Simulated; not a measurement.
# Si2Sn: the cell at several levels of theory

Cell and atoms of an ordered 6-atom cell of Si2Sn on the diamond lattice (P-3m1) are relaxed in turn with PBE and r2SCAN. This is a trial cell built on a prototype, not taken from a measured structure, and it needn't be the compound's ground state.

The runs shown are made with an electronic-structure code. PAW datasets, plane waves, zero pressure. (Calculated; spin-unpolarised; the phase may be known or hypothetical.)

## 1. The structure to begin with

This is the cell as the run starts from it, not yet at rest; its lengths are not the crystal's.

It is trigonal, P-3m1 (No. 164); conventional cell a = 3.930 Å, c = 9.627 Å, 21.46 Å³ an atom. Near Si stand 3 Sn at 2.41 Å and 1 Si at 2.41 Å; near Si stand 3 Si at 2.41 Å and 1 Sn at 2.41 Å; near Sn stand 4 Si at 2.41 Å.

Coordinates:

```
Si Sn
1.0
     3.93007    0.00000    0.00000
    -1.96504    3.40354    0.00000
     0.00000    0.00000    9.62667
Si Sn
4 2
Direct
  0.00000 0.00000 0.87500
  0.66667 0.33333 0.54167
  0.33333 0.66667 0.45833
  0.00000 0.00000 0.12500
  0.33333 0.66667 0.20833
  0.66667 0.33333 0.79167
```

## 2. Relaxing with PBE

Contents of input.yaml:

```yaml
crystal:
  lattice:
    - [3.9300702095, 0.0, 0.0]
    - [-1.9650351048, 3.4035406401, 0.0]
    - [0.0, 0.0, 9.6266666667]
  atoms:
    - { symbol: Si, position: [0.0, 0.0, 0.875] }
    - { symbol: Si, position: [0.6666666667, 0.3333333333, 0.5416666667] }
    - { symbol: Sn, position: [0.3333333333, 0.6666666667, 0.2083333333] }
    - { symbol: Sn, position: [0.6666666667, 0.3333333333, 0.7916666667] }
    - { symbol: Si, position: [0.3333333333, 0.6666666667, 0.4583333333] }
    - { symbol: Si, position: [0.0, 0.0, 0.125] }
kpoints:
  mp_grid: { grid: [12, 12, 4] }
hamiltonian:
  xc: pbe
scf:
  occupations: { method: fermi_dirac, width: 0.02 }
relax:
  f_tol: 0.005
  cell: {}
output:
  write_density: true
  write_potential: true
  elf: true
  volumetric_format: npy
```

The run is started by

```sh
dft run input.yaml --threads 4 --pin off --max-ram 6451MiB --backend cpu --events-out ev --progress --plain --runs-dir out
```

The log of the run:

```text
Warning: RAYON_NUM_THREADS=4 ignored (pool sized by the plan → 4); use --threads N
Engine: dft, aarch64-unknown-linux-gnu
Pseudopotentials: kind: paw
Pseudopotential: Si, paw, valence charge 4, recommended cutoff 420 eV (normal), Si.paw
Pseudopotential: Sn, paw, valence charge 14, recommended cutoff 420 eV (normal), Sn.paw
Functional definition: PBE
  parameter kappa = 0.804
  parameter beta = 0.06672455060314922
  exchange = pbe_x(kappa = kappa, mu = beta*pi^2/3)
  correlation = pbe_c(beta = beta)
Crystal: 6 atoms, lattice volume = 128.768 Å³
Basis set: ecut = 420 eV, 2553 PW (Γ), exchange–correlation on 54×54×144 points (8 copies of the dense FFT grid, shifted against one another)
Bands: 28, of which v1, the nominal top of the filled ones, is band 22 counted from 1 (21 counted from 0)
Symmetry: 12 space group operations
Space group: P-3m1 (ITA 164), of the structure as read, at distance tolerance 5.0e-5 Å
k-points: 69 of 576
Non-local potential: Si, projectors of the file, l = 0: 2, l = 1: 2, l = 2: 2
Non-local potential: Sn, projectors of the file, l = 0: 2, l = 1: 2, l = 2: 2, l = 3: 2
PAW form: soft (Blöchl's): semilocal exchange-correlation on the pseudo side does not see the compensation charge
PAW one-centre angular grid: Si, 110 points (default); XC on 64 Gauss nodes
PAW one-centre angular grid: Sn, 590 points (default); XC on 64 Gauss nodes
Initial density: superposition of atomic densities (neutral atoms: chi_scale 0, normalization atom), corrected by the library's trained network
Initial wavefunctions: pseudopotential atomic-orbital guess
Functional: x = pbe(κ = 0.804, μ = 0.2195149727645171), c = pbe(β = 0.06672455060314922)
SCF iter   1: F=—  HF=-14589.354088 eV  |F-HF|=—  |Δ(HF+E_count)|=         —  Δρ=1.55e-3  dr2=2.31e-2  ethr=1.77e-3  ⟨swp⟩=8.5  Hψ=10895  notcnv=0
preconditioner: auto → Resta (q_TF=auto, 2.281 Å⁻¹)  ε∞=3.0  [insulator: Δε(μ)=0.333 eV  Ē_g=15.365 eV  σ=0.020 eV  W_gap=1.00  n_scr=36 (ndim 8)  ℏωp=21.7 eV  f_vac=0.000  D(μ)=0.00/eV (n_scr^D=0)  ε∞_Penn≈3.0]
SCF iter   2: F=—  HF=-14589.350667 eV  |F-HF|=—  |Δ(HF+E_count)|=   3.42e-3  Δρ=7.96e-4  dr2=9.05e-4  ethr=5.26e-5  ⟨swp⟩=3.2  Hψ=3891  notcnv=0  defer=96
SCF iter   3: F=—  HF=-14589.350596 eV  |F-HF|=—  |Δ(HF+E_count)|=   7.03e-5  Δρ=3.89e-4  dr2=2.17e-4  ethr=2.06e-6  ⟨swp⟩=2.6  Hψ=3391  notcnv=0  defer=97
SCF iter   4: F=—  HF=-14589.350610 eV  |F-HF|=—  |Δ(HF+E_count)|=   1.39e-5  Δρ=6.45e-5  dr2=6.79e-6  ethr=4.92e-7  ⟨swp⟩=2.0  Hψ=2525  notcnv=0  defer=97
SCF iter   5: F=—  HF=-14589.350601 eV  |F-HF|=—  |Δ(HF+E_count)|=   9.10e-6  Δρ=1.94e-5  dr2=5.91e-7  ethr=1.54e-8  ⟨swp⟩=2.7  Hψ=3332  notcnv=0  defer=97
SCF iter   6: F=-14589.350602 eV  HF=-14589.350602 eV  |F-HF|=2.53e-8  |Δ(HF+E_count)|=   4.76e-7  Δρ=7.56e-6  dr2=9.06e-8  ethr=2.27e-10  ⟨swp⟩=9.1  Hψ=13471  notcnv=0
SCF 1 converged in 6 iterations: F = -14589.350602 eV  dr2 = 9.06e-8
relax step   1: F+E_penalty+E_count = -14589.35060167 eV  Δ(F+E_penalty+E_count) = +0.000e0 eV  max|allowed force component| = 2.215e0 eV/Å  Δτ_max = 0.0000 Å  P = +16.479 GPa  Ω = 128.768 Å³  (6 SCF iters, dr2 threshold 1.00e-7 eV, accepted)
Crystal: 6 atoms, lattice volume = 148.279 Å³
Basis set: ecut = 420 eV, 2877 PW (Γ), exchange–correlation on 54×54×144 points (8 copies of the dense FFT grid, shifted against one another)
Initial density: handed on by an earlier stage of this run
Initial wavefunctions: those handed on with the density
iter 1 solved again at ethr=5.67e-4 eV; its pass at ethr=3.10e-3 eV (dr2=2.49e-1 eV) is discarded
SCF iter   1: F=—  HF=-14590.687030 eV  |F-HF|=—  |Δ(HF+E_count)|=         —  Δρ=7.93e-3  dr2=2.50e-1  ethr=5.67e-4  ⟨swp⟩=1.1  Hψ=13813  notcnv=0
preconditioner: auto → Kerker (q_TF=auto, 2.228 Å⁻¹)  [metal: Δε(μ)=0.010 eV  Ē_g=7.404 eV  σ=0.020 eV  W_gap=0.13  n_scr=36 (ndim 8)  ℏωp=14.9 eV  f_vac=0.014  D(μ)=0.23/eV (n_scr^D=0)]
SCF iter   2: F=—  HF=-14590.666801 eV  |F-HF|=—  |Δ(HF+E_count)|=   2.02e-2  Δρ=5.20e-3  dr2=1.31e-1  ethr=5.67e-4  ⟨swp⟩=1.0  Hψ=1933  notcnv=0
SCF iter   3: F=—  HF=-14590.655944 eV  |F-HF|=—  |Δ(HF+E_count)|=   1.09e-2  Δρ=1.19e-3  dr2=1.09e-2  ethr=2.98e-4  ⟨swp⟩=3.2  Hψ=2938  notcnv=0  defer=3
SCF iter   4: F=—  HF=-14590.656913 eV  |F-HF|=—  |Δ(HF+E_count)|=   9.69e-4  Δρ=5.59e-4  dr2=2.00e-3  ethr=2.48e-5  ⟨swp⟩=2.7  Hψ=3165  notcnv=0  defer=65
SCF iter   5: F=—  HF=-14590.656844 eV  |F-HF|=—  |Δ(HF+E_count)|=   6.86e-5  Δρ=2.23e-4  dr2=3.40e-4  ethr=4.54e-6  ⟨swp⟩=3.1  Hψ=3739  notcnv=0  defer=72
SCF iter   6: F=—  HF=-14590.656859 eV  |F-HF|=—  |Δ(HF+E_count)|=   1.54e-5  Δρ=9.46e-5  dr2=6.94e-5  ethr=7.73e-7  ⟨swp⟩=2.8  Hψ=3230  notcnv=0  defer=72
SCF iter   7: F=—  HF=-14590.656878 eV  |F-HF|=—  |Δ(HF+E_count)|=   1.89e-5  Δρ=3.25e-5  dr2=2.97e-6  ethr=1.58e-7  ⟨swp⟩=2.0  Hψ=2644  notcnv=0  defer=72
SCF iter   8: F=-14590.656881 eV  HF=-14590.656881 eV  |F-HF|=4.72e-8  |Δ(HF+E_count)|=   3.17e-6  Δρ=1.13e-5  dr2=2.95e-7  ethr=1.36e-9  ⟨swp⟩=10.2  Hψ=14335  notcnv=0
SCF 2 converged in 8 iterations: F = -14590.656881 eV  dr2 = 2.95e-7
  Residual-converged pass: ⟨swp⟩=1.1  Hψ=2212  notcnv=0  max |occ|·‖R‖ = 7.0e-9 eV (tolerance 1.0e-8 eV)  dr2=2.95e-7  dr2_onsite=1.11e-7  max |Δocc| = 1.6e-10
relax step   2: F+E_penalty+E_count = -14590.65688149 eV  Δ(F+E_penalty+E_count) = -1.306e0 eV  max|allowed force component| = 3.417e-1 eV/Å  Δτ_max = 0.1088 Å  P = +1.432 GPa  Ω = 148.279 Å³  energy of the carried Pulay correction = -4.094e-3 eV  (8 SCF iters, dr2 threshold 6.00e-7 eV, accepted)
Crystal: 6 atoms, lattice volume = 151.609 Å³
Basis set: ecut = 420 eV, 2915 PW (Γ), exchange–correlation on 54×54×144 points (8 copies of the dense FFT grid, shifted against one another)
iter 1 solved again at ethr=3.55e-5 eV; its pass at ethr=3.10e-3 eV (dr2=1.56e-2 eV) is discarded
SCF iter   1: F=—  HF=-14590.689376 eV  |F-HF|=—  |Δ(HF+E_count)|=         —  Δρ=2.56e-3  dr2=1.57e-2  ethr=3.55e-5  ⟨swp⟩=2.7  Hψ=12395  notcnv=0
preconditioner: auto → Resta (q_TF=auto, 2.220 Å⁻¹)  ε∞=5.1  [insulator: Δε(μ)=0.093 eV  Ē_g=7.324 eV  σ=0.020 eV  W_gap=0.68  n_scr=36 (ndim 8)  ℏωp=14.8 eV  f_vac=0.003  D(μ)=0.29/eV (n_scr^D=0)  ε∞_Penn≈5.1]
SCF iter   2: F=—  HF=-14590.686802 eV  |F-HF|=—  |Δ(HF+E_count)|=   2.57e-3  Δρ=1.56e-3  dr2=4.99e-3  ethr=3.55e-5  ⟨swp⟩=2.2  Hψ=2293  notcnv=0
SCF iter   3: F=—  HF=-14590.685770 eV  |F-HF|=—  |Δ(HF+E_count)|=   1.03e-3  Δρ=2.06e-4  dr2=3.10e-4  ethr=1.13e-5  ⟨swp⟩=2.1  Hψ=2801  notcnv=0
SCF iter   4: F=—  HF=-14590.685840 eV  |F-HF|=—  |Δ(HF+E_count)|=   6.94e-5  Δρ=1.11e-4  dr2=2.83e-5  ethr=7.05e-7  ⟨swp⟩=2.0  Hψ=2460  notcnv=0
SCF iter   5: F=—  HF=-14590.685864 eV  |F-HF|=—  |Δ(HF+E_count)|=   2.44e-5  Δρ=2.74e-5  dr2=1.73e-6  ethr=6.44e-8  ⟨swp⟩=2.0  Hψ=2721  notcnv=0
SCF iter   6: F=-14590.685866 eV  HF=-14590.685865 eV  |F-HF|=2.39e-7  |Δ(HF+E_count)|=   1.47e-6  Δρ=9.14e-6  dr2=1.38e-7  ethr=1.36e-9  ⟨swp⟩=10.0  Hψ=13910  notcnv=0
SCF 3 converged in 6 iterations: F = -14590.685866 eV  dr2 = 1.38e-7
relax step   3: F+E_penalty+E_count = -14590.68586559 eV  Δ(F+E_penalty+E_count) = -2.898e-2 eV  max|allowed force component| = 1.305e-1 eV/Å  Δτ_max = 0.0487 Å  P = +0.152 GPa  Ω = 151.609 Å³  energy of the carried Pulay correction = -4.736e-3 eV  (6 SCF iters, dr2 threshold 6.00e-7 eV, accepted)
[... 10 lines left out ...]
relax step   4: F+E_penalty+E_count = -14590.68832632 eV  Δ(F+E_penalty+E_count) = -2.461e-3 eV  max|allowed force component| = 1.564e-2 eV/Å  Δτ_max = 0.0115 Å  P = +0.099 GPa  Ω = 151.618 Å³  energy of the carried Pulay correction = -4.738e-3 eV  (6 SCF iters, dr2 threshold 6.00e-7 eV, accepted)
[... 10 lines left out ...]
relax step   5: F+E_penalty+E_count = -14590.68833749 eV  Δ(F+E_penalty+E_count) = -1.117e-5 eV  max|allowed force component| = 1.731e-2 eV/Å  Δτ_max = 0.0013 Å  P = -0.035 GPa  Ω = 151.922 Å³  energy of the carried Pulay correction = -4.796e-3 eV  (5 SCF iters, dr2 threshold 2.43e-8 eV, accepted)
[... 8 lines left out ...]
relax step   6: F+E_penalty+E_count = -14590.68838243 eV  Δ(F+E_penalty+E_count) = -4.494e-5 eV  max|allowed force component| = 9.583e-4 eV/Å  Δτ_max = 0.0006 Å  P = +0.001 GPa  Ω = 151.841 Å³  energy of the carried Pulay correction = -4.780e-3 eV  (4 SCF iters, dr2 threshold 2.03e-8 eV, accepted)
Basis set: ecut = 420 eV, 2945 PW (Γ), exchange–correlation on 60×60×144 points (8 copies of the dense FFT grid, shifted against one another)
Initial wavefunctions: pseudopotential atomic-orbital guess (no wavefunctions were taken with the density)
iter 1 solved again at ethr=7.22e-7 eV; its pass at ethr=3.10e-3 eV (dr2=3.17e-4 eV) is discarded
SCF iter   1: F=—  HF=-14590.695442 eV  |F-HF|=—  |Δ(HF+E_count)|=         —  Δρ=1.37e-4  dr2=3.73e-6  ethr=7.22e-7  ⟨swp⟩=3.2  Hψ=15026  notcnv=0
preconditioner: auto → Resta (q_TF=auto, 2.219 Å⁻¹)  ε∞=5.1  [insulator: Δε(μ)=0.094 eV  Ē_g=7.319 eV  σ=0.020 eV  W_gap=0.69  n_scr=36 (ndim 8)  ℏωp=14.8 eV  f_vac=0.001  D(μ)=0.30/eV (n_scr^D=0)  ε∞_Penn≈5.1]
SCF iter   2: F=—  HF=-14590.695473 eV  |F-HF|=—  |Δ(HF+E_count)|=   3.16e-5  Δρ=7.06e-5  dr2=1.00e-6  ethr=8.49e-9  ⟨swp⟩=2.0  Hψ=3451  notcnv=0
SCF iter   3: F=—  HF=-14590.695484 eV  |F-HF|=—  |Δ(HF+E_count)|=   1.11e-5  Δρ=1.44e-5  dr2=5.85e-8  ethr=2.27e-9  ⟨swp⟩=2.0  Hψ=2761  notcnv=0
SCF iter   4: F=—  HF=-14590.695485 eV  |F-HF|=—  |Δ(HF+E_count)|=   4.64e-7  Δρ=1.00e-6  dr2=1.47e-9  ethr=1.33e-10  ⟨swp⟩=2.0  Hψ=2761  notcnv=0
SCF iter   5: F=—  HF=-14590.695485 eV  |F-HF|=—  |Δ(HF+E_count)|=   1.60e-9  Δρ=2.91e-7  dr2=3.21e-10  ethr=3.33e-12  ⟨swp⟩=2.5  Hψ=3134  notcnv=0
SCF iter   6: F=-14590.695485 eV  HF=-14590.695485 eV  |F-HF|=4.00e-11  |Δ(HF+E_count)|=  2.02e-10  Δρ=1.13e-7  dr2=2.83e-11  ethr=1.00e-12  ⟨swp⟩=5.2  Hψ=9991  notcnv=0
SCF 7 converged in 6 iterations: F = -14590.695485 eV  dr2 = 2.83e-11
relax step   7: F+E_penalty+E_count = -14590.69548488 eV  Δ(F+E_penalty+E_count) = -7.102e-3 eV  max|allowed force component| = 7.082e-4 eV/Å  Δτ_max = 0.0000 Å  P = +0.035 GPa  Ω = 151.841 Å³  stress off target by 3.67e-2 GPa  SCF on the basis re-selected at this cell (its energy is not comparable with the rows above)  (6 SCF iters)
basis re-selected at this cell: Δ(F+E_penalty+E_count) = -7.102e-3 eV, ΔP = +0.035 GPa vs the last step (what re-selecting the basis moved, of the pressure what is left beyond the Pulay correction that the steps carried, after the strain that the cell walked since its last selection, with what the two solves' SCF thresholds leave and, on support functions, any second-order correction that the steps lacked; it is no measure of the basis error at this ecutwfc). The dense FFT grid was sized anew with the basis: this SCF ran on 30×30×72 points, the steps before it on 27×27×72, so part of this shift can come from that change (see relax.cell in the input reference). This SCF's stress stands 3.67e-2 GPa from its target on what of the cell is left free (relax.cell.stress_tol is 5.00e-2 GPa) and its largest allowed force component is 7.08e-4 eV/Å (relax.f_tol is 5.00e-3 eV/Å): within both
SCF converged after 6 iterations
Free energy (F): -14590.695485 eV
Harris-Foulkes:  -14590.695485 eV  (|F-HF|=4.00e-11)
Internal energy: -14590.695086 eV  (E = F + TS)
E sigma→0 (E₀):  -14590.695285 eV
Entropy (-TS):   -0.000399 eV (-0.067 meV/atom)
Fermi energy:    6.990099 eV
--- Per-component energies (eV) ---
  E_band       = -242.274384
  E_kinetic    = 531.911464
  E_local      = -2779.887207  (includes V_loc(G=0)·N_el)
  E_nonlocal   = 39.271511
  E_hartree    = 1534.926470
  E_xc         = -982.317083
  E_vxc        = -374.915146  (∫ρ·V_xc dr)
  E_paw        = -10328.387971  (= ΣΔE_a)
  E_vpaw       = -728.507967  (= ΣTr[D̂ρ^β])
  E_aug_tail   = 0.000024  (compensation charges beyond the density's cutoff)
  E_ewald      = -2606.212295
  E_smearing   = -0.000399  (= −TS)
  E_closure    = 0.000000  (closes the sum)
  Σ components = -14590.695485   (vs F -14590.695485, Δ=0.00e0)
--- Forces (eV/Å), atoms counted from 1 ---
  atom   1  Si     0.00000000     0.00000000     0.00038402
  atom   2  Si     0.00000000    -0.00000000     0.00070822
  atom   3  Sn     0.00000000    -0.00000000     0.00058951
  atom   4  Sn    -0.00000000     0.00000000    -0.00058951
  atom   5  Si    -0.00000000     0.00000000    -0.00070822
  atom   6  Si    -0.00000000    -0.00000000    -0.00038402
  max |Σ_I F_I| component: 5.55e-17 eV/Å
--- Stress (GPa, compression-positive) ---
        0.036700      -0.000000      -0.000000
       -0.000000       0.036700       0.000000
       -0.000000       0.000000       0.032813
  P = ⅓ Tr σ = 0.0354 GPa (0.354 kbar)
--- Band table (eV; the first three rows and the last of 69) ---
  k-point 0: bands = ["-14.3971", "-14.3971", "-14.3971", "-14.3965", "-14.3965", "-14.3957", "-14.3474", "-14.3474", "-14.3464", "-14.3464", "-4.5136", "-3.4620", "-3.1776", "1.3818", "1.6779", "5.2837", "5.2837", "5.9778", "5.9778", "6.6768", "6.9054", "7.0661", "7.0661", "8.0342", "8.2134", "8.8988", "8.8988", "9.2557"]
  k-point 1: bands = ["-14.3971", "-14.3971", "-14.3969", "-14.3965", "-14.3965", "-14.3959", "-14.3474", "-14.3474", "-14.3464", "-14.3464", "-4.4354", "-3.8328", "-2.7815", "0.5391", "2.7849", "5.2690", "5.2690", "5.6672", "6.0415", "6.0415", "6.9582", "6.9582", "6.9700", "8.0699", "8.8134", "9.0506", "9.0506", "9.5025"]
  k-point 2: bands = ["-14.3971", "-14.3971", "-14.3965", "-14.3965", "-14.3965", "-14.3963", "-14.3474", "-14.3474", "-14.3464", "-14.3464", "-4.2209", "-4.1858", "-2.5203", "0.1195", "3.9799", "4.4228", "5.2556", "5.2556", "6.1157", "6.1157", "6.8450", "6.8450", "6.9721", "8.1097", "8.8924", "9.2180", "9.2180", "10.0227"]
  k-point 68: bands = ["-14.4031", "-14.4003", "-14.3867", "-14.3867", "-14.3790", "-14.3790", "-14.3469", "-14.3459", "-14.3459", "-14.3459", "-1.8463", "-1.6790", "-1.6790", "-0.0198", "-0.0198", "0.2715", "2.8159", "3.2802", "3.2802", "4.0635", "4.2837", "4.2837", "9.5801", "9.5801", "9.7072", "9.8749", "10.1522", "10.1522"]
--- Relaxed structure (6 steps of the walk, 6 accepted, 1 SCFs on fresh bases) ---
  F+E_penalty+E_count = -14590.69548488 eV   max|allowed force component| = 7.082e-4 eV/Å   (the final SCF, on the basis selected at the relaxed cell)
  cell:  # Å, volume = 151.8412 Å³
    - [4.1464096084603534, 3.0456563300698813e-11, -4.322648076015525e-17]
    - [-2.073204804256553, 3.5908960554073253, -1.2221181055103644e-28]
    - [-1.0588282123913998e-16, -6.113147534635713e-17, 10.197992286348462]
  atoms:
    - { symbol: Si, position: [-3.0861376370919308e-18, -1.5430688185525074e-18, 0.8848278850394922] }
    - { symbol: Si, position: [0.6666666666666667, 0.3333333333333333, 0.5340792136001824] }
    - { symbol: Sn, position: [0.33333333333333337, 0.6666666666666666, 0.20798329122386464] }
    - { symbol: Sn, position: [0.6666666666666667, 0.3333333333333333, 0.7920167087761352] }
    - { symbol: Si, position: [0.33333333333333337, 0.6666666666666666, 0.4659207863998176] }
    - { symbol: Si, position: [3.0861376370919284e-18, 1.5430688185525081e-18, 0.11517211496050792] }
```

Run time: 27 s. Hardware: 4 threads of Arm Neoverse V2, shared host; peak memory 0.56 GiB.

Ionic steps:

```
step  energy change (meV/atom)  largest force (eV/Å)  pressure (GPa)  volume (Å³/atom)
   1                       0.0                2.2154           16.48            21.461
   2                    -217.7                0.3417            1.43            24.713
   3                    -222.5                0.1305            0.15            25.268
   4                    -223.0                0.0156            0.10            25.270
   5                    -223.0                0.0173           -0.03            25.320
   6                    -223.0                0.0010            0.00            25.307
   7                    -224.1                0.0007            0.04            25.307
```

Step 7 solves the same cell on a plane-wave basis chosen anew, so the energy can jump there without a move.

The table lists every geometry solved, with passes on a fresh basis, whose energies don't compare exactly with the rows above.

|  | before | after | change |
| --- | --- | --- | --- |
| a (Å) | 3.930 | 4.146 | +5.50 % |
| c (Å) | 9.627 | 10.198 | +5.93 % |
| volume (Å³/atom) | 21.461 | 25.307 | +17.92 % |
| shortest distance (Å) | 2.407 | 2.349 | -2.39 % |
| space group | P-3m1 | P-3m1 | same |

Density in a lattice plane of the grid's cell (edges 4.15 and 10.20 Å, at 0.333 of the third edge), which holds Si and Sn.

Values in e/Å³, 12 rows by 6 columns:
```
0.15 0.15 0.15 0.16 0.20 0.16
0.25 0.18 0.25 1.31 7.46 1.30
0.14 0.07 0.14 1.26 7.16 1.25
0.06 0.03 0.06 0.24 0.44 0.24
0.12 0.07 0.12 0.33 0.32 0.33
0.24 0.17 0.24 0.40 0.15 0.40
0.12 0.13 0.12 0.14 0.16 0.14
0.06 0.09 0.06 0.03 0.02 0.03
0.14 0.24 0.14 0.04 0.02 0.04
0.25 0.46 0.25 0.07 0.03 0.07
0.15 0.25 0.15 0.04 0.02 0.04
0.07 0.10 0.07 0.03 0.02 0.03
```
Columns run along the first of these edges and rows up along the second, over one cell in 6 and 12 even steps from the bottom left corner. Atoms in the plane (fractional): Si at (0.67, 0.53), Sn at (0.67, 0.79).

ELF in the same plane.

Values, 12 rows by 6 columns:
```
0.52 0.46 0.52 0.38 0.30 0.38
0.65 0.58 0.65 0.26 0.04 0.26
0.37 0.19 0.37 0.28 0.04 0.28
0.18 0.03 0.18 0.64 0.71 0.64
0.45 0.21 0.45 0.63 0.56 0.63
0.78 0.54 0.78 0.75 0.33 0.75
0.45 0.40 0.45 0.52 0.50 0.52
0.18 0.32 0.18 0.04 0.03 0.04
0.37 0.40 0.37 0.10 0.02 0.10
0.65 0.71 0.65 0.19 0.03 0.19
0.52 0.72 0.52 0.10 0.02 0.10
0.19 0.34 0.19 0.04 0.03 0.04
```
Columns run along the first of these edges and rows up along the second, over one cell in 6 and 12 even steps from the bottom left corner. Atoms in the plane (fractional): Si at (0.67, 0.53), Sn at (0.67, 0.79).

Both are smooth fields of the valence electrons: close to the nuclei they are not physical.

Outside the cores ELF peaks at 0.94 on the Si–Si line, 1.2 Å from Si; 0.92 on the Si–Sn line, 1.0 Å from Si.

(Continued in part 2 of 2.)
